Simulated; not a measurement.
Task: energies of removing a hydrogen of C2H6AlN, SMILES C[N]1[CH2][AlH]1, with the program's Python interface. Give the script and its output. Level of theory (for the species named): PBE, STO-3G basis, multiplicity 1, D3BJ dispersion.

```yaml
atoms:
  - { symbol: C, position_ang: [-1.1815, 0.3512, -0.3363] }
  - { symbol: N, position_ang: [-0.3164, -0.7398, -0.1744] }
  - { symbol: C, position_ang: [0.5621, -0.5388, 0.9628] }
  - { symbol: Al, position_ang: [1.5698, -0.2292, -0.6908] }
  - { symbol: H, position_ang: [-1.5872, 0.4068, -1.4159] }
  - { symbol: H, position_ang: [-2.1109, 0.2699, 0.3111] }
  - { symbol: H, position_ang: [-0.7486, 1.3892, -0.1116] }
  - { symbol: H, position_ang: [0.4018, 0.3557, 1.6114] }
  - { symbol: H, position_ang: [0.8326, -1.4814, 1.5269] }
  - { symbol: H, position_ang: [2.6613, 0.1653, -1.6802] }
```

Script `bde.py`:
```python
import dft as az
from ase import Atoms


def total_energy(molecule, charge=0, unpaired=0):
    calc = molecule.calculation().basis(gaussian="STO-3G").functional("pbe", dispersion="d3bj")
    if charge:
        calc = calc.charge(charge)
    if unpaired:
        calc = calc.spin("collinear", total=unpaired)
    return calc.run().report["free_energy_ev"]

def without(molecule, index):
    rest = az.Crystal.molecule()
    for i, site in enumerate(molecule.cartesian_sites):
        if i != index:
            rest = rest.atom(site.symbol, site.position_ang)
    return rest


def main() -> None:
    atoms = Atoms(["C", "N", "C", "Al", "H", "H", "H", "H", "H", "H"], positions=[
        (-1.1815, 0.3512, -0.3363),
        (-0.3164, -0.7398, -0.1744),
        (0.5621, -0.5388, 0.9628),
        (1.5698, -0.2292, -0.6908),
        (-1.5872, 0.4068, -1.4159),
        (-2.1109, 0.2699, 0.3111),
        (-0.7486, 1.3892, -0.1116),
        (0.4018, 0.3557, 1.6114),
        (0.8326, -1.4814, 1.5269),
        (2.6613, 0.1653, -1.6802),
    ])
    geometry = az.Crystal.molecule_from_ase(atoms)

    whole = total_energy(geometry, 0)
    hydrogen = total_energy(az.Crystal.molecule().atom("H", (0, 0, 0)), 0, 1)
    print(f"E(molecule) = {whole:.5f} eV, E(H) = {hydrogen:.5f} eV")
    for index in [6, 8, 9]:
        radical = total_energy(without(geometry, index), 0, 1)
        print(f"H{index}: homolysis {23.060548 * (radical + hydrogen - whole):.1f} kcal/mol")


if __name__ == "__main__":
    main()
```

```console
$ python bde.py
E(molecule) = -10122.14918 eV, E(H) = -12.63631 eV
H6: homolysis 115.8 kcal/mol
H8: homolysis 119.1 kcal/mol
H9: homolysis 86.0 kcal/mol
```

These settings explore the input space; basis and method may be short of convergence. The geometry is a force-field or estimated start, not a minimum of this method, and the basis set is short of its limit. All parts are taken at fixed geometry, without zero-point energy. Wall time of the script: 5.3 s on 1 thread of Arm Neoverse V2, on a shared host, peak memory 0.18 GiB.

(Lines on the test bed's own set-up are left out of the output.)
